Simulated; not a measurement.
# Ca2Sc (element-swapped structure): how the settings move a single-point run, part 2 of 2

Aim: see which settings change the result for Ca2Sc (element-swapped structure), by how much, and at what cost.

Reference level DFT PBE, plane waves, PAW, scalar-relativistic, no spin polarisation. Earlier steps stand in the parts before.

## Step 4: Changing settings: lower_state_search standard, eigensolver.kind davidson, ecutrho_ratio 4, basis.precision f64

input.yaml reads:

```yaml
crystal:
  lattice:
    - [0.0, 4.345891, 4.345891]
    - [4.345891, 0.0, 4.345891]
    - [4.345891, 4.345891, 0.0]
  atoms:
    - { symbol: Sc, position: [0.0, 0.0, 0.0] }
    - { symbol: Sc, position: [0.25, 0.25, 0.25] }
    - { symbol: Ca, position: [0.625, 0.625, 0.625] }
    - { symbol: Ca, position: [0.125, 0.625, 0.625] }
    - { symbol: Ca, position: [0.625, 0.625, 0.125] }
    - { symbol: Ca, position: [0.625, 0.125, 0.625] }
  symmetry: { tolerance: 0.0003 }
kpoints:
  mp_grid: { grid: [4, 4, 4], shift: [0, 0, 0] }
magnetization:
  spin_polarized: false
scf:
  occupations: { method: fermi_dirac }
  lower_state_search: standard
  eigensolver: { kind: davidson }
hamiltonian:
  pseudopotentials: { kind: paw }
  xc: pbe
basis:
  ecutwfc: 420
  ecutrho_ratio: 4
  precision: f64
output:
  forces: true
  stress: true
  eigenvalues: true
```

On the command line:

```
$ dft run input.yaml --threads 1 --pin off --max-ram 2560MiB --backend cpu --events-out ev --progress --plain --runs-dir out
```

Output:

```text
Warning: RAYON_NUM_THREADS=1 ignored (pool sized by the plan → 1); use --threads N
Engine: dft, x86_64-unknown-linux-gnu
Pseudopotentials: kind: paw
Pseudopotential: Sc, paw, valence charge 11, recommended cutoff 420 eV (normal), Sc.paw
Pseudopotential: Ca, paw, valence charge 10, recommended cutoff 420 eV (normal), Ca.paw
Functional definition: PBE
  parameter kappa = 0.804
  parameter beta = 0.06672455060314922
  exchange = pbe_x(kappa = kappa, mu = beta*pi^2/3)
  correlation = pbe_c(beta = beta)
Crystal: 6 atoms, lattice volume = 164.160 Å³
Basis set: ecut = 420 eV, 3143 PW (Γ), exchange–correlation on 90×90×90 points (8 copies of the dense FFT grid, shifted against one another)
Bands: 38, of which v1, the nominal top of the filled ones, is band 31 counted from 1 (30 counted from 0)
Symmetry: 48 space group operations
Space group: Fd-3m (ITA 227), of the structure as read, at distance tolerance 1.6e-3 Å
k-points: 8 of 64
Non-local potential: Sc, projectors of the file, l = 0: 3, l = 1: 2, l = 2: 3, l = 3: 1
Non-local potential: Ca, projectors of the file, l = 0: 3, l = 1: 2, l = 2: 2
PAW form: soft (Blöchl's): semilocal exchange-correlation on the pseudo side does not see the compensation charge
PAW one-centre angular grid: Sc, 590 points (default); XC on 64 Gauss nodes
PAW one-centre angular grid: Ca, 110 points (default); XC on 64 Gauss nodes
Initial density: superposition of atomic densities (neutral atoms: chi_scale 0, normalization atom), corrected by the library's trained network
Initial wavefunctions: pseudopotential atomic-orbital guess
Functional: x = pbe(κ = 0.804, μ = 0.2195149727645171), c = pbe(β = 0.06672455060314922)
SCF iter   1: F=—  HF=-11535.009289 eV  |F-HF|=—  |Δ(HF+E_count)|=         —  Δρ=3.72e-3  dr2=6.01e-2  ethr=1.77e-3  ⟨swp⟩=13.4  Hψ=3434  notcnv=0
automatic band count: the SCF goes on with 45 bands, as 38 were too few: the levels above may hold too much charge
preconditioner: auto → Kerker (q_TF=auto, 2.320 Å⁻¹)  [metal: Δε(μ)=0.030 eV  Ē_g=2.621 eV  σ=0.100 eV  W_gap=0.07  n_scr=26 (ndim 8)  ℏωp=10.8 eV  f_vac=0.000  D(μ)=13.16/eV (n_scr^D=168)]
SCF iter   2: F=—  HF=-11535.007202 eV  |F-HF|=—  |Δ(HF+E_count)|=   2.09e-3  Δρ=1.69e-3  dr2=7.82e-3  ethr=9.70e-5  ⟨swp⟩=6.8  Hψ=873  notcnv=0  defer=3
SCF iter   3: F=—  HF=-11535.007110 eV  |F-HF|=—  |Δ(HF+E_count)|=   9.19e-5  Δρ=6.91e-4  dr2=1.09e-3  ethr=1.26e-5  ⟨swp⟩=4.6  Hψ=762  notcnv=0  defer=1
iter 4 solved again at ethr=3.94e-8 eV; its pass at ethr=1.76e-6 eV (dr2=2.44e-5 eV) is discarded
SCF iter   4: F=—  HF=-11535.007057 eV  |F-HF|=—  |Δ(HF+E_count)|=   5.35e-5  Δρ=1.19e-4  dr2=2.75e-5  ethr=3.94e-8  ⟨swp⟩=5.5  Hψ=1930  notcnv=0
SCF iter   5: F=—  HF=-11535.007055 eV  |F-HF|=—  |Δ(HF+E_count)|=   2.47e-6  Δρ=2.93e-5  dr2=1.58e-6  ethr=3.94e-8  ⟨swp⟩=4.2  Hψ=863  notcnv=0  defer=1
SCF iter   6: F=—  HF=-11535.007054 eV  |F-HF|=—  |Δ(HF+E_count)|=   1.61e-7  Δρ=7.42e-6  dr2=1.10e-7  ethr=2.54e-9  ⟨swp⟩=4.9  Hψ=896  notcnv=0  defer=1
SCF iter   7: F=-11535.007054 eV  HF=-11535.007054 eV  |F-HF|=1.62e-9  |Δ(HF+E_count)|=   2.50e-8  Δρ=1.87e-6  dr2=8.20e-9  ethr=1.77e-10  ⟨swp⟩=4.8  Hψ=819  notcnv=0
SCF 1 converged in 7 iterations: F = -11535.007054 eV  dr2 = 8.20e-9
  Residual-converged pass: ⟨swp⟩=3.0  Hψ=706  notcnv=0  max |occ|·‖R‖ = 6.4e-6 eV (tolerance 6.7e-6 eV)  dr2=7.55e-9  dr2_onsite=1.58e-10  max |Δocc| = 1.0e-9
SCF converged after 7 iterations
Free energy (F): -11535.007054 eV
Harris-Foulkes:  -11535.007054 eV  (|F-HF|=1.62e-9)
Internal energy: -11534.586421 eV  (E = F + TS)
E sigma→0 (E₀):  -11534.796738 eV
Entropy (-TS):   -0.420633 eV (-70.106 meV/atom)
Fermi energy:    8.445223 eV
--- Per-component energies (eV) ---
  E_band       = -896.247653
  E_kinetic    = 1644.758671
  E_local      = -4682.637447  (includes V_loc(G=0)·N_el)
  E_nonlocal   = 424.262951
  E_hartree    = 1576.389372
  E_xc         = -758.972384
  E_vxc        = -944.987841  (∫ρ·V_xc dr)
  E_paw        = -5344.668485  (= ΣΔE_a)
  E_vpaw       = -490.422233  (= ΣTr[D̂ρ^β])
  E_aug_tail   = -0.000008  (compensation charges beyond the density's cutoff)
  E_ewald      = -4393.719090
  E_smearing   = -0.420633  (= −TS)
  E_closure    = -0.000000  (closes the sum)
  Σ components = -11535.007054   (vs F -11535.007054, Δ=0.00e0)
--- Forces (eV/Å), atoms counted from 1 ---
  atom   1  Sc     0.00000000     0.00000000    -0.00000000
  atom   2  Sc     0.00000000     0.00000000     0.00000000
  atom   3  Ca     0.00000000    -0.00000000    -0.00000000
  atom   4  Ca     0.00000000    -0.00000000     0.00000000
  atom   5  Ca     0.00000000     0.00000000     0.00000000
  atom   6  Ca     0.00000000    -0.00000000    -0.00000000
  max |Σ_I F_I| component: 5.78e-19 eV/Å
--- Stress (GPa, compression-positive) ---
        9.261272      -0.000000       0.000000
       -0.000000       9.261272       0.000000
        0.000000       0.000000       9.261272
  P = ⅓ Tr σ = 9.2613 GPa (92.613 kbar)
--- Band table (eV; the first three rows and the last of 8) ---
  k-point 0: bands = ["-41.7626", "-41.7569", "-32.5857", "-32.4061", "-32.4061", "-32.4061", "-20.3626", "-20.3626", "-20.3626", "-20.3386", "-20.3386", "-20.3386", "-14.4560", "-13.8427", "-13.8427", "-13.8427", "-13.6426", "-13.6426", "-13.2508", "-13.2508", "-13.2508", "-13.2260", "-13.2260", "-13.2260", "3.7314", "6.9795", "7.7024", "7.7024", "7.7024", "8.2661", "8.2661", "8.2661", "8.6128", "8.6128", "8.6915", "8.6915", "8.6915", "9.7056", "9.7056", "10.4485", "10.5430", "10.5430", "10.5430", "10.7700", "10.7700"]
  k-point 1: bands = ["-41.7620", "-41.7575", "-32.5673", "-32.4254", "-32.4062", "-32.4062", "-20.3641", "-20.3641", "-20.3621", "-20.3388", "-20.3372", "-20.3372", "-14.3602", "-13.8184", "-13.8013", "-13.8013", "-13.6145", "-13.6145", "-13.3670", "-13.3204", "-13.3204", "-13.2507", "-13.2315", "-13.2315", "4.1869", "6.7987", "7.3092", "7.7246", "7.7246", "8.0008", "8.2486", "8.2486", "8.7208", "8.7208", "8.9036", "8.9036", "8.9569", "9.7307", "9.7307", "10.3501", "10.4925", "10.4925", "10.5385", "10.8324", "10.8324"]
  k-point 2: bands = ["-41.7612", "-41.7583", "-32.5416", "-32.4520", "-32.4063", "-32.4063", "-20.3654", "-20.3654", "-20.3608", "-20.3398", "-20.3360", "-20.3360", "-14.2461", "-13.7639", "-13.7639", "-13.7130", "-13.6074", "-13.4966", "-13.4966", "-13.4805", "-13.4805", "-13.2506", "-13.2323", "-13.2323", "5.3501", "5.4420", "7.1205", "7.6843", "7.6843", "8.4600", "8.4600", "8.4860", "8.8504", "8.8504", "8.8919", "8.8919", "9.2523", "9.7493", "10.0136", "10.0136", "10.0604", "10.0604", "10.2687", "11.3338", "11.3338"]
  k-point 7: bands = ["-41.7598", "-41.7598", "-32.4970", "-32.4970", "-32.4064", "-32.4064", "-20.3673", "-20.3673", "-20.3507", "-20.3507", "-20.3336", "-20.3336", "-14.0075", "-14.0075", "-13.6756", "-13.6756", "-13.5484", "-13.5484", "-13.5127", "-13.5127", "-13.3395", "-13.3395", "-13.3086", "-13.3086", "6.1497", "6.1497", "6.4451", "6.4451", "8.1668", "8.1668", "8.5728", "8.5728", "8.7755", "8.7755", "8.9675", "8.9675", "9.2735", "9.2735", "10.1021", "10.1021", "10.1895", "10.1895", "10.9843", "10.9843", "11.1689"]
```

Wall time 3.7 s (1 thread of Intel Xeon 6975P-C (Granite Rapids), shared host); peak memory 0.48 GiB.

The changed input (search for lower states, solver and arithmetic precision) leaves the energy the same to the digits printed. Cost: 7 SCF cycles against 6, 3.7 s against 2.2 s.

## Step 5: Variant: hubbard.sites [{species: Sc, l: d, u_eff: 2.0}], hubbard.double_counting fll, ecutwfc 350 eV

input.yaml reads:

```yaml
crystal:
  lattice:
    - [0.0, 4.345891, 4.345891]
    - [4.345891, 0.0, 4.345891]
    - [4.345891, 4.345891, 0.0]
  atoms:
    - { symbol: Sc, position: [0.0, 0.0, 0.0] }
    - { symbol: Sc, position: [0.25, 0.25, 0.25] }
    - { symbol: Ca, position: [0.625, 0.625, 0.625] }
    - { symbol: Ca, position: [0.125, 0.625, 0.625] }
    - { symbol: Ca, position: [0.625, 0.625, 0.125] }
    - { symbol: Ca, position: [0.625, 0.125, 0.625] }
  symmetry: { tolerance: 0.0003 }
kpoints:
  mp_grid: { grid: [4, 4, 4], shift: [0, 0, 0] }
magnetization:
  spin_polarized: false
scf:
  occupations: { method: fermi_dirac }
hamiltonian:
  pseudopotentials: { kind: paw }
  xc: pbe
  hubbard: { sites: [{ species: Sc, l: d, u_eff: 2.0 }], double_counting: fll }
basis:
  ecutwfc: "350 eV"
output:
  forces: true
  stress: true
  eigenvalues: true
```

On the command line:

```
$ dft run input.yaml --threads 1 --pin off --max-ram 2560MiB --backend cpu --events-out ev --progress --plain --runs-dir out
```

Output:

```text
Warning: basis.ecutwfc = 350 eV is below the records' recommended 420 eV, and the density's cutoff is lower with it unless basis.ecutrho_ratio is high enough to keep the records' density cutoff: compare with a run at a higher cutoff
Warning: RAYON_NUM_THREADS=1 ignored (pool sized by the plan → 1); use --threads N
Sc: projections on atomic orbitals take those of the free atom [Ne] 3s2 3p6 3d1 4s2, of charge +0.00 (hamiltonian.pseudopotentials.projection_atoms); the dataset's partial waves leave at most 3.7e-7 of an orbital's norm unspanned inside its sphere
Ca: projections on atomic orbitals take those of the free atom [Ne] 3s2 3p6 4s2, of charge +0.00 (hamiltonian.pseudopotentials.projection_atoms); the dataset's partial waves leave at most 2.9e-7 of an orbital's norm unspanned inside its sphere
Engine: dft, x86_64-unknown-linux-gnu
Pseudopotentials: kind: paw
Pseudopotential: Sc, paw, valence charge 11, recommended cutoff 420 eV (normal), Sc.paw
Pseudopotential: Ca, paw, valence charge 10, recommended cutoff 420 eV (normal), Ca.paw
Functional definition: PBE
  parameter kappa = 0.804
  parameter beta = 0.06672455060314922
  exchange = pbe_x(kappa = kappa, mu = beta*pi^2/3)
  correlation = pbe_c(beta = beta)
Crystal: 6 atoms, lattice volume = 164.160 Å³
Basis set: ecut = 350 eV, 2421 PW (Γ), exchange–correlation on 80×80×80 points (8 copies of the dense FFT grid, shifted against one another)
Bands: 38, of which v1, the nominal top of the filled ones, is band 31 counted from 1 (30 counted from 0)
Symmetry: 48 space group operations
Space group: Fd-3m (ITA 227), of the structure as read, at distance tolerance 1.6e-3 Å
k-points: 8 of 64
Non-local potential: Sc, projectors of the file, l = 0: 3, l = 1: 2, l = 2: 3, l = 3: 1
Non-local potential: Ca, projectors of the file, l = 0: 3, l = 1: 2, l = 2: 2
PAW form: soft (Blöchl's): semilocal exchange-correlation on the pseudo side does not see the compensation charge
PAW one-centre angular grid: Sc, 590 points (default); XC on 64 Gauss nodes
PAW one-centre angular grid: Ca, 110 points (default); XC on 64 Gauss nodes
Initial density: superposition of atomic densities (chi_scale 0.1, normalization cell, long waves kept (reshape's long-wave potential 0.00 eV rms))
Initial wavefunctions: pseudopotential atomic-orbital guess
Functional: x = pbe(κ = 0.804, μ = 0.2195149727645171), c = pbe(β = 0.06672455060314922)
SCF iter   1: F=—  HF=-11537.657704 eV  |F-HF|=—  |Δ(HF+E_count)|=         —  Δρ=6.43e-2  dr2=2.56e1  ethr=3.10e-3  ⟨swp⟩=8.6  Hψ=1579  notcnv=0
preconditioner: auto → Kerker (q_TF=auto, 2.320 Å⁻¹)  [metal: Δε(μ)=0.032 eV  Ē_g=2.199 eV  σ=0.100 eV  W_gap=0.08  n_scr=26 (ndim 8)  ℏωp=10.8 eV  f_vac=0.000  D(μ)=7.45/eV (n_scr^D=58)]
SCF iter   2: F=—  HF=-11532.884870 eV  |F-HF|=—  |Δ(HF+E_count)|=    4.77e0  Δρ=2.80e-2  dr2=5.30e0  ethr=3.10e-3  ⟨swp⟩=3.9  Hψ=769  notcnv=0
SCF iter   3: F=—  HF=-11532.441641 eV  |F-HF|=—  |Δ(HF+E_count)|=   4.43e-1  Δρ=3.11e-2  dr2=3.54e0  ethr=3.10e-3  ⟨swp⟩=8.1  Hψ=2673  notcnv=0
automatic band count: the SCF goes on with 45 bands, as 38 were too few: the levels above may hold too much charge
SCF iter   4: F=—  HF=-11532.260861 eV  |F-HF|=—  |Δ(HF+E_count)|=   1.81e-1  Δρ=7.45e-3  dr2=1.53e-1  ethr=3.10e-3  ⟨swp⟩=3.4  Hψ=696  notcnv=0
SCF iter   5: F=—  HF=-11532.252798 eV  |F-HF|=—  |Δ(HF+E_count)|=   8.06e-3  Δρ=7.18e-3  dr2=2.14e-1  ethr=2.46e-4  ⟨swp⟩=2.0  Hψ=420  notcnv=0
SCF iter   6: F=—  HF=-11532.236843 eV  |F-HF|=—  |Δ(HF+E_count)|=   1.60e-2  Δρ=5.65e-3  dr2=1.37e-1  ethr=2.46e-4  ⟨swp⟩=1.0  Hψ=360  notcnv=0
SCF iter   7: F=—  HF=-11532.217235 eV  |F-HF|=—  |Δ(HF+E_count)|=   1.96e-2  Δρ=1.05e-3  dr2=4.38e-3  ethr=2.21e-4  ⟨swp⟩=2.1  Hψ=495  notcnv=0
SCF iter   8: F=—  HF=-11532.216638 eV  |F-HF|=—  |Δ(HF+E_count)|=   5.97e-4  Δρ=3.00e-4  dr2=4.56e-4  ethr=7.06e-6  ⟨swp⟩=2.0  Hψ=438  notcnv=0
SCF iter   9: F=—  HF=-11532.216603 eV  |F-HF|=—  |Δ(HF+E_count)|=   3.46e-5  Δρ=6.92e-5  dr2=1.83e-5  ethr=7.36e-7  ⟨swp⟩=1.9  Hψ=409  notcnv=0
SCF iter  10: F=—  HF=-11532.216600 eV  |F-HF|=—  |Δ(HF+E_count)|=   3.62e-6  Δρ=2.43e-5  dr2=2.61e-6  ethr=2.94e-8  ⟨swp⟩=1.5  Hψ=396  notcnv=0
SCF iter  11: F=-11532.216599 eV  HF=-11532.216600 eV  |F-HF|=7.61e-8  |Δ(HF+E_count)|=   2.54e-7  Δρ=4.70e-6  dr2=9.11e-8  ethr=1.61e-10  ⟨swp⟩=4.6  Hψ=1343  notcnv=0
SCF 1 converged in 11 iterations: F = -11532.216599 eV  dr2 = 9.11e-8
SCF converged after 11 iterations
Free energy (F): -11532.216599 eV
Harris-Foulkes:  -11532.216600 eV  (|F-HF|=7.61e-8)
Internal energy: -11531.852958 eV  (E = F + TS)
E sigma→0 (E₀):  -11532.034779 eV
Entropy (-TS):   -0.363642 eV (-60.607 meV/atom)
Fermi energy:    8.603550 eV
--- Per-component energies (eV) ---
  E_band       = -901.119997
  E_kinetic    = 1642.733572
  E_local      = -4670.546410  (includes V_loc(G=0)·N_el)
  E_nonlocal   = 420.761176
  E_hartree    = 1568.378096
  E_xc         = -758.944776
  E_vxc        = -944.934708  (∫ρ·V_xc dr)
  E_hubbard    = 2.626472  (on-site DFT+U / exact-exchange correction)
  E_vhub       = 2.098786  (the Hubbard potential's part of the band-sum identity)
  E_paw        = -5343.141946  (= ΣΔE_a)
  E_vpaw       = -487.996187  (= ΣTr[D̂ρ^β])
  E_aug_tail   = -0.000051  (compensation charges beyond the density's cutoff)
  E_ewald      = -4393.719090
  E_smearing   = -0.363642  (= −TS)
  E_closure    = 0.000000  (closes the sum)
  Σ components = -11532.216599   (vs F -11532.216599, Δ=0.00e0)
--- Forces (eV/Å), atoms counted from 1 ---
  atom   1  Sc    -0.00000000    -0.00000000    -0.00000000
  atom   2  Sc     0.00000000    -0.00000000     0.00000000
  atom   3  Ca     0.00000000     0.00000000    -0.00000000
  atom   4  Ca     0.00000000    -0.00000000    -0.00000000
  atom   5  Ca     0.00000000    -0.00000000     0.00000000
  atom   6  Ca     0.00000000    -0.00000000     0.00000000
  max |Σ_I F_I| component: 2.31e-18 eV/Å
--- Stress (GPa, compression-positive) ---
       10.128061      -0.000000       0.000000
        0.000000      10.128061      -0.000000
       -0.000000      -0.000000      10.128061
  P = ⅓ Tr σ = 10.1281 GPa (101.281 kbar)
--- Band table (eV; the first three rows and the last of 8) ---
  k-point 0: bands = ["-42.5189", "-42.5135", "-32.4134", "-32.2324", "-32.2324", "-32.2324", "-21.0784", "-21.0784", "-21.0784", "-21.0554", "-21.0554", "-21.0554", "-14.2780", "-13.6728", "-13.6728", "-13.6728", "-13.4748", "-13.4748", "-13.0860", "-13.0860", "-13.0860", "-13.0517", "-13.0517", "-13.0517", "3.7062", "7.1134", "7.8495", "7.8495", "7.8495", "8.3400", "8.3400", "8.3400", "8.9052", "8.9052", "8.9052", "9.0010", "9.0010", "9.9404", "9.9404", "10.4648", "10.5634", "10.5634", "10.5634", "10.9110", "10.9110"]
  k-point 1: bands = ["-42.5180", "-42.5138", "-32.3946", "-32.2515", "-32.2317", "-32.2317", "-21.0797", "-21.0797", "-21.0779", "-21.0561", "-21.0543", "-21.0543", "-14.1821", "-13.6485", "-13.6316", "-13.6316", "-13.4479", "-13.4479", "-13.1941", "-13.1541", "-13.1541", "-13.0858", "-13.0586", "-13.0586", "4.1599", "6.8689", "7.3993", "7.9374", "7.9374", "8.1537", "8.3298", "8.3298", "8.9449", "8.9449", "9.1002", "9.1679", "9.1679", "9.9493", "9.9493", "10.4552", "10.5848", "10.5848", "10.5895", "10.9208", "10.9208"]
  k-point 2: bands = ["-42.5170", "-42.5143", "-32.3684", "-32.2784", "-32.2311", "-32.2311", "-21.0809", "-21.0809", "-21.0768", "-21.0572", "-21.0532", "-21.0532", "-14.0684", "-13.5953", "-13.5953", "-13.5343", "-13.4436", "-13.3310", "-13.3310", "-13.3134", "-13.3134", "-13.0857", "-13.0597", "-13.0597", "5.2951", "5.4664", "7.2435", "7.9445", "7.9445", "8.5094", "8.5094", "8.6227", "9.0491", "9.0491", "9.1280", "9.1280", "9.3996", "9.8682", "10.2054", "10.2054", "10.2068", "10.2068", "10.3590", "11.2796", "11.2796"]
  k-point 7: bands = ["-42.5154", "-42.5154", "-32.3215", "-32.3215", "-32.2331", "-32.2331", "-21.0829", "-21.0829", "-21.0673", "-21.0673", "-21.0511", "-21.0511", "-13.8299", "-13.8299", "-13.5099", "-13.5099", "-13.3794", "-13.3794", "-13.3479", "-13.3479", "-13.1745", "-13.1745", "-13.1358", "-13.1358", "6.0973", "6.0973", "6.5432", "6.5432", "8.3824", "8.3824", "8.7199", "8.7199", "8.9975", "8.9975", "9.1654", "9.1654", "9.5089", "9.5089", "10.2416", "10.2416", "10.3101", "10.3101", "10.9729", "10.9729", "11.2584"]
Occupation matrices written to <dir>
```

Run time: 3 s. Hardware: 1 thread of Intel Xeon 6975P-C (Granite Rapids), shared host; peak memory 0.45 GiB.

Changing the Hubbard U and cutoff moves the energy by +465.1 meV/atom, and the pressure goes from 9.3 to 10.1 GPa. The U term adds an energy of its own, so the shift says nothing about which run is better. The log warns that the cutoff is under what these potentials recommend, so the shift holds truncation error.

## Step 6: Comparison

The summary covers parts 1 to 2.

| run | ending | energy change | pressure (GPa) | gap (eV) | force (eV/Å) | cycles | time |
| --- | --- | --- | --- | --- | --- | --- | --- |
| reference | converged | 0 | 9.3 | 0.00 | 0.00 | 6 | 2.2 s |
| 1: mp_grid.shift [0.5, 0.5, 0.5], occupations.method tetrahedron | converged | +1.0 meV/atom (σ→0) | 9.0 | 0.00 | 0.00 | 7 | 2.3 s |
| 2: lower_state_search standard, eigensolver.kind davidson, ecutrho_ratio 4, basis.precision f64 | converged | 0.0 meV/atom | 9.3 | 0.00 | 0.00 | 7 | 3.7 s |
| 3: hubbard.sites [{species: Sc, l: d, u_eff: 2.0}], hubbard.double_counting fll, ecutwfc 350 eV | converged | +465.1 meV/atom (U changed: no physical gain or loss) | 10.1 | 0.00 | 0.00 | 11 | 3 s |

Residual by cycle in the longest SCF loop of each run; runs are numbered as in the table. The quantity is the density residual dr2, in eV.

| cycle | reference | run 1 | run 2 | run 3 |
| --- | --- | --- | --- | --- |
| 1 | 0.071 | 0.0785 | 0.0601 | 25.6 |
| 2 | 0.00583 | 0.0209 | 0.00782 | 5.3 |
| 3 | 0.00146 | 0.0196 | 0.00109 | 3.54 |
| 4 | 4.7e-5 | 3.4e-4 | 2.8e-5 | 0.153 |
| 5 | 1.0e-6 | 2.5e-5 | 1.6e-6 | 0.214 |
| 6 | 7.1e-8 | 6.3e-6 | 1.1e-7 | 0.137 |
| 7 | - | 4.8e-8 | 8.2e-9 | 0.00438 |
| 8 | - | - | - | 4.6e-4 |
| 9 | - | - | - | 1.8e-5 |
| 10 | - | - | - | 2.6e-6 |
| 11 | - | - | - | 9.1e-8 |

What this shows: Run 3 ran under the cutoff that the potentials recommend, as the log warns, so basis error is mixed into its values. A changed U is a change of model: its shifts are not errors of convergence.

The reference is no final answer either: its mesh is coarse for a cell with so small a gap or none; the structure is made up and not relaxed.
